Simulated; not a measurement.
**SbAs: a trial structure relaxed**

Where does SbAs go from the start given, caesium chloride type (Pm-3m, No. 221)?

Method: DFT PBE, scalar-relativistic, plane waves, PAW.

## 1. The system as given

Symmetry: Pm-3m, No. 221, cubic system. The conventional cell has a = 3.779 Å, b = 3.779 Å, c = 3.779 Å, α = 90.00°, β = 90.00°, γ = 90.00°. Around Sb (site symmetry m-3m) lie 8 As at 3.27 Å. Around As (site symmetry m-3m) lie 8 Sb at 3.27 Å.

As a file:

```xyz
2
Lattice="3.7788 0.0000 0.0000 0.0000 3.7788 0.0000 0.0000 0.0000 3.7788" Properties=species:S:1:pos:R:3 pbc="T T T"
Sb    0.0000    0.0000    0.0000
As    1.8894    1.8894    1.8894
```

This is candidate A: caesium chloride type (Pm-3m, No. 221).

## 2. Quick check of gap, pressure and forces (candidate A)

Input file input.yaml:

```yaml
crystal:
  lattice:
    - [3.7788462592, 0.0, 0.0]
    - [0.0, 3.7788462592, 0.0]
    - [0.0, 0.0, 3.7788462592]
  atoms:
    - { symbol: Sb, position: [0.0, 0.0, 0.0] }
    - { symbol: As, position: [0.5, 0.5, 0.5] }
basis:
  ecutwfc: 420
kpoints:
  mp_grid: { grid: [6, 6, 6] }
hamiltonian:
  xc: pbe
scf:
  occupations: { method: gaussian, width: 0.1 }
  lower_state_search: "off"
output:
  forces: true
  stress: true
  eigenvalues: true
```

The run is started by

```bash
> dft run input.yaml --threads 1 --pin off --max-ram 2560MiB --backend cpu --events-out ev --progress --plain --runs-dir out
```

Standard output (excerpt; [...] marks lines left out):

```text
Warning: RAYON_NUM_THREADS=1 ignored (pool sized by the plan → 1); use --threads N
[...]
Pseudopotentials: kind: paw
Pseudopotential: Sb, paw, valence charge 15, recommended cutoff 420 eV (normal), Sb.paw
Pseudopotential: As, paw, valence charge 15, recommended cutoff 420 eV (normal), As.paw
Functional definition: PBE
[...]
Crystal: 2 atoms, lattice volume = 53.961 Å³
Basis set: ecut = 420 eV, 1021 PW (Γ), exchange–correlation on 54×54×54 points (8 copies of the dense FFT grid, shifted against one another)
Bands: 19, of which v1, the nominal top of the filled ones, is band 15 counted from 1 (14 counted from 0)
Symmetry: 48 space group operations
Space group: Pm-3m (ITA 221), of the structure as read, at distance tolerance 3.8e-5 Å
[...]
SCF converged after 6 iterations
Free energy (F): -11339.741144 eV
[...]
E sigma→0 (E₀):  -11339.737143 eV
Entropy (-TS):   -0.008001 eV (-4.000 meV/atom)
Fermi energy:    9.343864 eV
[...]
--- Forces (eV/Å), atoms counted from 1 ---
  atom   1  Sb    -0.00000000     0.00000000    -0.00000000
  atom   2  As     0.00000000     0.00000000     0.00000000
[...]
--- Stress (GPa, compression-positive) ---
       -7.460886      -0.000000       0.000000
       -0.000000      -7.460886       0.000000
        0.000000       0.000000      -7.460886
  P = ⅓ Tr σ = -7.4609 GPa (-74.609 kbar)
--- Band table (eV; the first three rows and the last of 20) ---
  k-point 0: bands = ["-26.3902", "-26.3902", "-26.3886", "-26.3886", "-26.3886", "-19.9110", "-19.9110", "-19.8874", "-19.8874", "-19.8874", "-3.1959", "2.5909", "7.7169", "7.7169", "7.7169", "13.1954", "13.1954", "13.9783", "13.9783"]
[...]
```

Run time: 1.5 s. Hardware: 1 thread of Intel Xeon Platinum 8375C at 2.90GHz (Ice Lake), shared host; peak memory 0.36 GiB.

From the probe: pressure -7.5 GPa, largest force 0.00 eV/Å, gap on this mesh none (metal). With stress or forces this large, a rough relaxation on a coarse mesh goes ahead of the careful one.

## 3. Coarse relaxation (candidate A)

Edit input.yaml of step 2 so:

```diff
@@ -11,3 +11,3 @@
 kpoints:
-  mp_grid: { grid: [6, 6, 6] }
+  mp_grid: { grid: [4, 4, 4] }
 hamiltonian:
@@ -21 +21,6 @@
   eigenvalues: true
+relax:
+  adjacent_minimum: "off"
+  f_tol: 0.04
+  max_steps: 70
+  cell: { stress_tol: 0.4 }
```

The run is started by

```bash
> dft run input.yaml --threads 1 --pin off --max-ram 2560MiB --backend cpu --events-out ev --progress --plain --runs-dir out
```

Standard output (excerpt; [...] marks lines left out):

```text
Warning: RAYON_NUM_THREADS=1 ignored (pool sized by the plan → 1); use --threads N
[...]
Pseudopotentials: kind: paw
Pseudopotential: Sb, paw, valence charge 15, recommended cutoff 420 eV (normal), Sb.paw
Pseudopotential: As, paw, valence charge 15, recommended cutoff 420 eV (normal), As.paw
Functional definition: PBE
[...]
Crystal: 2 atoms, lattice volume = 53.961 Å³
[...]
  F+E_penalty+E_count = -11340.01278338 eV   max|allowed force component| = 4.766e-31 eV/Å   (the final SCF, on the basis selected at the relaxed cell)
  cell:  # Å, volume = 46.6301 Å³
    - [3.599332672557404, 5.456801509097168e-34, -7.703719777548943e-34]
    - [5.456801509097168e-34, 3.599332672557404, 0.0]
    - [-7.703719777548943e-34, 0.0, 3.599332672557404]
  atoms:
    - { symbol: Sb, position: [1.3590955632367815e-34, -1.3272417609734195e-35, -1.2741520905344828e-35] }
    - { symbol: As, position: [0.5, 0.5, 0.5] }
```

Run time: 3 s. Hardware: 1 thread of Intel Xeon Platinum 8375C at 2.90GHz (Ice Lake), shared host; peak memory 0.36 GiB.

The steps of the relaxation:

| step | E - E(step 1) (eV/cell) | largest force component (eV/Å) | pressure (GPa) | volume (Å³) |
| --- | --- | --- | --- | --- |
| 1 | 0.0000 | 0.0000 | -7.59 | 53.96 |
| 2 | -0.2005 | 0.0000 | 0.10 | 46.63 |
| 3 | -0.1992 | 0.0000 | 0.09 | 46.63 |

Step 1 is the start. Step 3 repeats the geometry before it on a plane-wave basis chosen anew for that cell, so its energy need not be comparable with the rows above.

|  | before | after | change |
| --- | --- | --- | --- |
| a (Å) | 3.779 | 3.599 | -4.8 % |
| b (Å) | 3.779 | 3.599 | -4.8 % |
| c (Å) | 3.779 | 3.599 | -4.8 % |
| volume (Å³/atom) | 26.98 | 23.32 | -13.6 % |
| shortest distance (Å) | 3.273 | 3.117 | -4.8 % |
| space group (0.01 Å) | Pm-3m | Pm-3m | same |

The run keeps the 48 symmetry operations of the start, so it could not have lowered the symmetry.

## 4. A loose first relaxation (candidate A)

Edit input.yaml of step 3 so:

```diff
@@ -2,5 +2,5 @@
   lattice:
-    - [3.7788462592, 0.0, 0.0]
-    - [0.0, 3.7788462592, 0.0]
-    - [0.0, 0.0, 3.7788462592]
+    - [3.5993326726, 0.0, 0.0]
+    - [0.0, 3.5993326726, 0.0]
+    - [0.0, 0.0, 3.5993326726]
   atoms:
@@ -11,3 +11,3 @@
 kpoints:
-  mp_grid: { grid: [4, 4, 4] }
+  mp_grid: { grid: [6, 6, 6] }
 hamiltonian:
```

The run is started by

```bash
> dft run input.yaml --threads 1 --pin off --max-ram 2560MiB --backend cpu --events-out ev --progress --plain --runs-dir out
```

Standard output (excerpt; [...] marks lines left out):

```text
Warning: RAYON_NUM_THREADS=1 ignored (pool sized by the plan → 1); use --threads N
[...]
Pseudopotentials: kind: paw
Pseudopotential: Sb, paw, valence charge 15, recommended cutoff 420 eV (normal), Sb.paw
Pseudopotential: As, paw, valence charge 15, recommended cutoff 420 eV (normal), As.paw
Functional definition: PBE
[...]
Crystal: 2 atoms, lattice volume = 46.630 Å³
[...]
--- Relaxed structure (1 steps of the walk, 1 accepted, 1 SCFs on fresh bases) ---
  F+E_penalty+E_count = -11339.94319283 eV   max|allowed force component| = 2.169e-30 eV/Å   (the final SCF, on the basis selected at the relaxed cell)
  cell:  # Å, volume = 46.6301 Å³
    - [3.5993326726, 0.0, 0.0]
    - [0.0, 3.5993326726, 0.0]
    - [0.0, 0.0, 3.5993326726]
  atoms:
    - { symbol: Sb, position: [0.0, 0.0, 0.0] }
    - { symbol: As, position: [0.5, 0.5, 0.5] }
```

Run time: 2.7 s. Hardware: 1 thread of Intel Xeon Platinum 8375C at 2.90GHz (Ice Lake), shared host; peak memory 0.37 GiB.

Relaxation path:

| step | E - E(step 1) (eV/cell) | largest force component (eV/Å) | pressure (GPa) | volume (Å³) |
| --- | --- | --- | --- | --- |
| 1 | 0.0000 | 0.0000 | -0.25 | 46.63 |
| 2 | 0.0000 | 0.0000 | -0.25 | 46.63 |

Step 1 is the start. Step 2 repeats the geometry before it on a plane-wave basis chosen anew for that cell, so its energy need not be comparable with the rows above.

|  | before | after | change |
| --- | --- | --- | --- |
| a (Å) | 3.599 | 3.599 | 0.0 % |
| b (Å) | 3.599 | 3.599 | 0.0 % |
| c (Å) | 3.599 | 3.599 | 0.0 % |
| volume (Å³/atom) | 23.32 | 23.32 | 0.0 % |
| shortest distance (Å) | 3.117 | 3.117 | 0.0 % |
| space group (0.01 Å) | Pm-3m | Pm-3m | same |

The run keeps the 48 symmetry operations of the start, so it could not have lowered the symmetry.

## 5. Relaxing cell and atoms (candidate A)

Edit input.yaml of step 4 so:

```diff
@@ -11,3 +11,3 @@
 kpoints:
-  mp_grid: { grid: [6, 6, 6] }
+  mp_grid: { grid: [16, 16, 16] }
 hamiltonian:
@@ -16,3 +16,2 @@
   occupations: { method: gaussian, width: 0.1 }
-  lower_state_search: "off"
 output:
@@ -23,4 +22,4 @@
   adjacent_minimum: "off"
-  f_tol: 0.04
-  max_steps: 70
-  cell: { stress_tol: 0.4 }
+  f_tol: 0.01
+  max_steps: 80
+  cell: { stress_tol: 0.05 }
```

The run is started by

```bash
> dft run input.yaml --threads 1 --pin off --max-ram 2560MiB --backend cpu --events-out ev --progress --plain --runs-dir out
```

Standard output:

```text
Warning: RAYON_NUM_THREADS=1 ignored (pool sized by the plan → 1); use --threads N
Engine: dft, x86_64-unknown-linux-gnu
Pseudopotentials: kind: paw
Pseudopotential: Sb, paw, valence charge 15, recommended cutoff 420 eV (normal), Sb.paw
Pseudopotential: As, paw, valence charge 15, recommended cutoff 420 eV (normal), As.paw
Functional definition: PBE
  parameter kappa = 0.804
  parameter beta = 0.06672455060314922
  exchange = pbe_x(kappa = kappa, mu = beta*pi^2/3)
  correlation = pbe_c(beta = beta)
Crystal: 2 atoms, lattice volume = 46.630 Å³
Basis set: ecut = 420 eV, 925 PW (Γ), exchange–correlation on 50×50×50 points (8 copies of the dense FFT grid, shifted against one another)
Bands: 19, of which v1, the nominal top of the filled ones, is band 15 counted from 1 (14 counted from 0)
Symmetry: 48 space group operations
Space group: Pm-3m (ITA 221), of the structure as read, at distance tolerance 3.6e-5 Å
k-points: 165 of 4096
Non-local potential: Sb, projectors of the file, l = 0: 2, l = 1: 2, l = 2: 2, l = 3: 2
Non-local potential: As, projectors of the file, l = 0: 2, l = 1: 2, l = 2: 3, l = 3: 1
PAW form: soft (Blöchl's): semilocal exchange-correlation on the pseudo side does not see the compensation charge
PAW one-centre angular grid: Sb, 590 points (default); XC on 64 Gauss nodes
PAW one-centre angular grid: As, 590 points (default); XC on 64 Gauss nodes
Initial density: superposition of atomic densities (neutral atoms: chi_scale 0, normalization atom), corrected by the library's trained network
Initial wavefunctions: pseudopotential atomic-orbital guess
Functional: x = pbe(κ = 0.804, μ = 0.2195149727645171), c = pbe(β = 0.06672455060314922)
SCF iter   1: F=—  HF=-11339.988928 eV  |F-HF|=—  |Δ(HF+E_count)|=         —  Δρ=2.58e-3  dr2=6.90e-3  ethr=1.77e-3  ⟨swp⟩=5.5  Hψ=14849  notcnv=0
preconditioner: auto → Kerker (q_TF=auto, 2.535 Å⁻¹)  [metal: Δε(μ)=0.019 eV  Ē_g=9.246 eV  σ=0.100 eV  W_gap=0.10  n_scr=18 (ndim 8)  ℏωp=17.2 eV  f_vac=0.000  D(μ)=1.21/eV (n_scr^D=6)]
SCF iter   2: F=—  HF=-11339.986901 eV  |F-HF|=—  |Δ(HF+E_count)|=   2.03e-3  Δρ=1.34e-3  dr2=1.77e-3  ethr=2.30e-5  ⟨swp⟩=2.0  Hψ=4856  notcnv=0
SCF iter   3: F=—  HF=-11339.986589 eV  |F-HF|=—  |Δ(HF+E_count)|=   3.12e-4  Δρ=3.70e-4  dr2=6.29e-5  ethr=5.88e-6  ⟨swp⟩=2.2  Hψ=3992  notcnv=0
SCF iter   4: F=—  HF=-11339.986547 eV  |F-HF|=—  |Δ(HF+E_count)|=   4.18e-5  Δρ=1.74e-4  dr2=8.07e-6  ethr=2.10e-7  ⟨swp⟩=2.0  Hψ=4683  notcnv=0
SCF iter   5: F=—  HF=-11339.986548 eV  |F-HF|=—  |Δ(HF+E_count)|=   8.61e-7  Δρ=5.33e-5  dr2=7.69e-7  ethr=2.69e-8  ⟨swp⟩=2.0  Hψ=4776  notcnv=0
SCF iter   6: F=-11339.986548 eV  HF=-11339.986548 eV  |F-HF|=7.59e-8  |Δ(HF+E_count)|=   4.16e-7  Δρ=9.62e-6  dr2=5.10e-8  ethr=3.33e-10  ⟨swp⟩=6.3  Hψ=15169  notcnv=0
SCF 1 converged in 6 iterations: F = -11339.986548 eV  dr2 = 5.10e-8
relax step   1: F+E_penalty+E_count = -11339.98654757 eV  Δ(F+E_penalty+E_count) = +0.000e0 eV  max|allowed force component| = 6.738e-31 eV/Å  Δτ_max = 0.0000 Å  P = -1.087 GPa  Ω = 46.630 Å³  (6 SCF iters, dr2 threshold 1.00e-7 eV, accepted)
Crystal: 2 atoms, lattice volume = 45.498 Å³
Basis set: ecut = 420 eV, 895 PW (Γ), exchange–correlation on 50×50×50 points (8 copies of the dense FFT grid, shifted against one another)
Initial density: handed on by an earlier stage of this run
Initial wavefunctions: those handed on with the density
iter 1 solved again at ethr=2.11e-7 eV; its pass at ethr=3.10e-3 eV (dr2=6.32e-5 eV) is discarded
SCF iter   1: F=—  HF=-11339.988605 eV  |F-HF|=—  |Δ(HF+E_count)|=         —  Δρ=3.54e-4  dr2=5.87e-5  ethr=2.11e-7  ⟨swp⟩=2.0  Hψ=19355  notcnv=0
preconditioner: auto → Kerker (q_TF=auto, 2.545 Å⁻¹)  [metal: Δε(μ)=0.016 eV  Ē_g=9.383 eV  σ=0.100 eV  W_gap=0.09  n_scr=18 (ndim 8)  ℏωp=17.4 eV  f_vac=0.000  D(μ)=1.20/eV (n_scr^D=6)]
SCF iter   2: F=—  HF=-11339.988584 eV  |F-HF|=—  |Δ(HF+E_count)|=   2.11e-5  Δρ=2.27e-4  dr2=2.10e-5  ethr=1.96e-7  ⟨swp⟩=1.5  Hψ=4281  notcnv=0
SCF iter   3: F=—  HF=-11339.988590 eV  |F-HF|=—  |Δ(HF+E_count)|=   6.49e-6  Δρ=6.80e-5  dr2=2.19e-6  ethr=6.99e-8  ⟨swp⟩=2.0  Hψ=5599  notcnv=0
SCF iter   4: F=—  HF=-11339.988590 eV  |F-HF|=—  |Δ(HF+E_count)|=   3.60e-7  Δρ=2.47e-5  dr2=2.51e-7  ethr=7.29e-9  ⟨swp⟩=2.0  Hψ=5585  notcnv=0
SCF iter   5: F=-11339.988590 eV  HF=-11339.988590 eV  |F-HF|=7.59e-10  |Δ(HF+E_count)|=   9.88e-8  Δρ=2.66e-6  dr2=2.51e-9  ethr=6.67e-10  ⟨swp⟩=4.9  Hψ=11929  notcnv=0
SCF 2 converged in 5 iterations: F = -11339.988590 eV  dr2 = 2.51e-9
relax step   2: F+E_penalty+E_count = -11339.98858997 eV  Δ(F+E_penalty+E_count) = -2.042e-3 eV  max|allowed force component| = 4.930e-31 eV/Å  Δτ_max = 0.0000 Å  P = +0.615 GPa  Ω = 45.498 Å³  energy of the carried Pulay correction = +2.424e-4 eV  (5 SCF iters, dr2 threshold 2.00e-7 eV, accepted)
Crystal: 2 atoms, lattice volume = 45.901 Å³
iter 1 solved again at ethr=5.23e-8 eV; its pass at ethr=3.10e-3 eV (dr2=1.57e-5 eV) is discarded
SCF iter   1: F=—  HF=-11339.989274 eV  |F-HF|=—  |Δ(HF+E_count)|=         —  Δρ=1.30e-4  dr2=7.86e-6  ethr=5.23e-8  ⟨swp⟩=3.0  Hψ=18559  notcnv=0
preconditioner: auto → Kerker (q_TF=auto, 2.542 Å⁻¹)  [metal: Δε(μ)=0.006 eV  Ē_g=9.333 eV  σ=0.100 eV  W_gap=0.03  n_scr=18 (ndim 8)  ℏωp=17.3 eV  f_vac=0.000  D(μ)=1.21/eV (n_scr^D=6)]
SCF iter   2: F=—  HF=-11339.989248 eV  |F-HF|=—  |Δ(HF+E_count)|=   2.62e-5  Δρ=8.30e-5  dr2=2.83e-6  ethr=2.62e-8  ⟨swp⟩=1.1  Hψ=3324  notcnv=0
SCF iter   3: F=—  HF=-11339.989249 eV  |F-HF|=—  |Δ(HF+E_count)|=   8.79e-7  Δρ=2.30e-5  dr2=2.42e-7  ethr=9.43e-9  ⟨swp⟩=2.0  Hψ=5623  notcnv=0
SCF iter   4: F=-11339.989249 eV  HF=-11339.989249 eV  |F-HF|=9.02e-9  |Δ(HF+E_count)|=   3.59e-8  Δρ=9.01e-6  dr2=3.36e-8  ethr=6.67e-10  ⟨swp⟩=4.6  Hψ=12157  notcnv=0
SCF 3 converged in 4 iterations: F = -11339.989249 eV  dr2 = 3.36e-8
relax step   3: F+E_penalty+E_count = -11339.98924894 eV  Δ(F+E_penalty+E_count) = -6.590e-4 eV  max|allowed force component| = 1.085e-30 eV/Å  Δτ_max = 0.0000 Å  P = -0.016 GPa  Ω = 45.901 Å³  energy of the carried Pulay correction = +1.555e-4 eV  (4 SCF iters, dr2 threshold 2.00e-7 eV, accepted)
Basis set: ecut = 420 eV, 895 PW (Γ), exchange–correlation on 48×48×48 points (8 copies of the dense FFT grid, shifted against one another)
Initial wavefunctions: pseudopotential atomic-orbital guess (no wavefunctions were taken with the density)
iter 1 solved again at ethr=1.14e-7 eV; its pass at ethr=3.10e-3 eV (dr2=3.42e-5 eV) is discarded
SCF iter   1: F=—  HF=-11339.989092 eV  |F-HF|=—  |Δ(HF+E_count)|=         —  Δρ=1.73e-5  dr2=5.02e-8  ethr=1.14e-7  ⟨swp⟩=2.9  Hψ=22128  notcnv=0
SCF iter   2: F=—  HF=-11339.989095 eV  |F-HF|=—  |Δ(HF+E_count)|=   3.08e-6  Δρ=1.06e-5  dr2=2.47e-8  ethr=1.67e-10  ⟨swp⟩=2.1  Hψ=5640  notcnv=0
SCF iter   3: F=—  HF=-11339.989095 eV  |F-HF|=—  |Δ(HF+E_count)|=   1.23e-8  Δρ=4.08e-6  dr2=5.42e-9  ethr=8.23e-11  ⟨swp⟩=1.9  Hψ=3710  notcnv=0
SCF iter   4: F=—  HF=-11339.989095 eV  |F-HF|=—  |Δ(HF+E_count)|=   1.40e-9  Δρ=8.17e-7  dr2=2.26e-10  ethr=1.81e-11  ⟨swp⟩=2.6  Hψ=4601  notcnv=0
SCF iter   5: F=-11339.989095 eV  HF=-11339.989095 eV  |F-HF|=0.00e0  |Δ(HF+E_count)|=  6.91e-11  Δρ=1.53e-7  dr2=7.84e-12  ethr=1.00e-12  ⟨swp⟩=4.1  Hψ=15309  notcnv=0
SCF 4 converged in 5 iterations: F = -11339.989095 eV  dr2 = 7.84e-12
relax step   4: F+E_penalty+E_count = -11339.98909481 eV  Δ(F+E_penalty+E_count) = +1.541e-4 eV  max|allowed force component| = 3.616e-31 eV/Å  Δτ_max = 0.0000 Å  P = -0.016 GPa  Ω = 45.901 Å³  stress off target by 1.59e-2 GPa  SCF on the basis re-selected at this cell (its energy is not comparable with the rows above)  (5 SCF iters)
basis re-selected at this cell: Δ(F+E_penalty+E_count) = +1.541e-4 eV, ΔP = +0.000 GPa vs the last step (what re-selecting the basis moved, of the pressure what is left beyond the Pulay correction that the steps carried, after the strain that the cell walked since its last selection, with what the two solves' SCF thresholds leave and, on support functions, any second-order correction that the steps lacked; it is no measure of the basis error at this ecutwfc). The dense FFT grid was sized anew with the basis: this SCF ran on 24×24×24 points, the steps before it on 25×25×25, so part of this shift can come from that change (see relax.cell in the input reference). This SCF's stress stands 1.59e-2 GPa from its target on what of the cell is left free (relax.cell.stress_tol is 5.00e-2 GPa) and its largest allowed force component is 3.62e-31 eV/Å (relax.f_tol is 1.00e-2 eV/Å): within both
SCF converged after 5 iterations
Free energy (F): -11339.989095 eV
Harris-Foulkes:  -11339.989095 eV  (|F-HF|=0.00e0)
Internal energy: -11339.983051 eV  (E = F + TS)
E sigma→0 (E₀):  -11339.986073 eV
Entropy (-TS):   -0.006044 eV (-3.022 meV/atom)
Fermi energy:    11.901806 eV
--- Per-component energies (eV) ---
  E_band       = -350.723626
  E_kinetic    = 308.432130
  E_local      = -2923.806275  (includes V_loc(G=0)·N_el)
  E_nonlocal   = -309.648855
  E_hartree    = 1504.397380
  E_xc         = -217.723135
  E_vxc        = -175.505491  (∫ρ·V_xc dr)
  E_paw        = -6408.536867  (= ΣΔE_a)
  E_vpaw       = -258.989967  (= ΣTr[D̂ρ^β])
  E_aug_tail   = 0.000006  (compensation charges beyond the density's cutoff)
  E_ewald      = -3293.097436
  E_smearing   = -0.006044  (= −TS)
  E_closure    = 0.000000  (closes the sum)
  Σ components = -11339.989095   (vs F -11339.989095, Δ=0.00e0)
--- Forces (eV/Å), atoms counted from 1 ---
  atom   1  Sb    -0.00000000     0.00000000     0.00000000
  atom   2  As    -0.00000000    -0.00000000    -0.00000000
  max |Σ_I F_I| component: 7.23e-31 eV/Å
--- Stress (GPa, compression-positive) ---
       -0.015853      -0.000000      -0.000000
        0.000000      -0.015853      -0.000000
       -0.000000      -0.000000      -0.015853
  P = ⅓ Tr σ = -0.0159 GPa (-0.159 kbar)
--- Band table (eV; the first three rows and the last of 165) ---
  k-point 0: bands = ["-23.9460", "-23.9460", "-23.9430", "-23.9430", "-23.9430", "-17.4559", "-17.4559", "-17.4147", "-17.4147", "-17.4147", "-1.9033", "5.7468", "9.8629", "9.8629", "9.8629", "15.3428", "15.3428", "17.6653", "17.6653"]
  k-point 1: bands = ["-23.9460", "-23.9458", "-23.9430", "-23.9430", "-23.9430", "-17.4558", "-17.4545", "-17.4151", "-17.4151", "-17.4147", "-1.8599", "5.6110", "9.8206", "9.9087", "9.9087", "15.3839", "15.6272", "17.4487", "17.5233"]
  k-point 2: bands = ["-23.9460", "-23.9453", "-23.9432", "-23.9432", "-23.9430", "-17.4557", "-17.4506", "-17.4163", "-17.4163", "-17.4146", "-1.7299", "5.2200", "9.7627", "10.0456", "10.0456", "15.5073", "16.2535", "17.0342", "17.1215"]
  k-point 164: bands = ["-23.9454", "-23.9454", "-23.9454", "-23.9388", "-23.9388", "-17.4364", "-17.4364", "-17.4364", "-17.3996", "-17.3996", "2.4885", "4.5911", "8.9490", "8.9490", "8.9490", "9.1349", "9.1349", "9.1349", "27.3564"]
--- Relaxed structure (3 steps of the walk, 3 accepted, 1 SCFs on fresh bases) ---
  F+E_penalty+E_count = -11339.98909481 eV   max|allowed force component| = 3.616e-31 eV/Å   (the final SCF, on the basis selected at the relaxed cell)
  cell:  # Å, volume = 45.9007 Å³
    - [3.580466813849125, -7.703719777548943e-34, 6.419766481290786e-35]
    - [-7.703719777548943e-34, 3.580466813849125, 0.0]
    - [1.2839532962581572e-34, 0.0, 3.580466813849125]
  atoms:
    - { symbol: Sb, position: [-1.0138587018159242e-48, -6.967183947277711e-38, -5.573747157838643e-37] }
    - { symbol: As, position: [0.49999999999999994, 0.49999999999999994, 0.49999999999999994] }
```

Wall time 31 s (1 thread of Intel Xeon Platinum 8375C at 2.90GHz (Ice Lake), shared host); peak memory 0.48 GiB.

Step by step:

| step | E - E(step 1) (eV/cell) | largest force component (eV/Å) | pressure (GPa) | volume (Å³) |
| --- | --- | --- | --- | --- |
| 1 | 0.0000 | 0.0000 | -1.09 | 46.63 |
| 2 | -0.0020 | 0.0000 | 0.61 | 45.50 |
| 3 | -0.0027 | 0.0000 | -0.02 | 45.90 |
| 4 | -0.0025 | 0.0000 | -0.02 | 45.90 |

Step 1 is the start. Step 4 repeats the geometry before it on a plane-wave basis chosen anew for that cell, so its energy need not be comparable with the rows above.

|  | before | after | change |
| --- | --- | --- | --- |
| a (Å) | 3.599 | 3.580 | -0.5 % |
| b (Å) | 3.599 | 3.580 | -0.5 % |
| c (Å) | 3.599 | 3.580 | -0.5 % |
| volume (Å³/atom) | 23.32 | 22.95 | -1.6 % |
| shortest distance (Å) | 3.117 | 3.101 | -0.5 % |
| space group (0.01 Å) | Pm-3m | Pm-3m | same |

Forces and stress were held to the start's 48 operations: a distortion of lower symmetry was not tested.

[end of part 1 of 3]
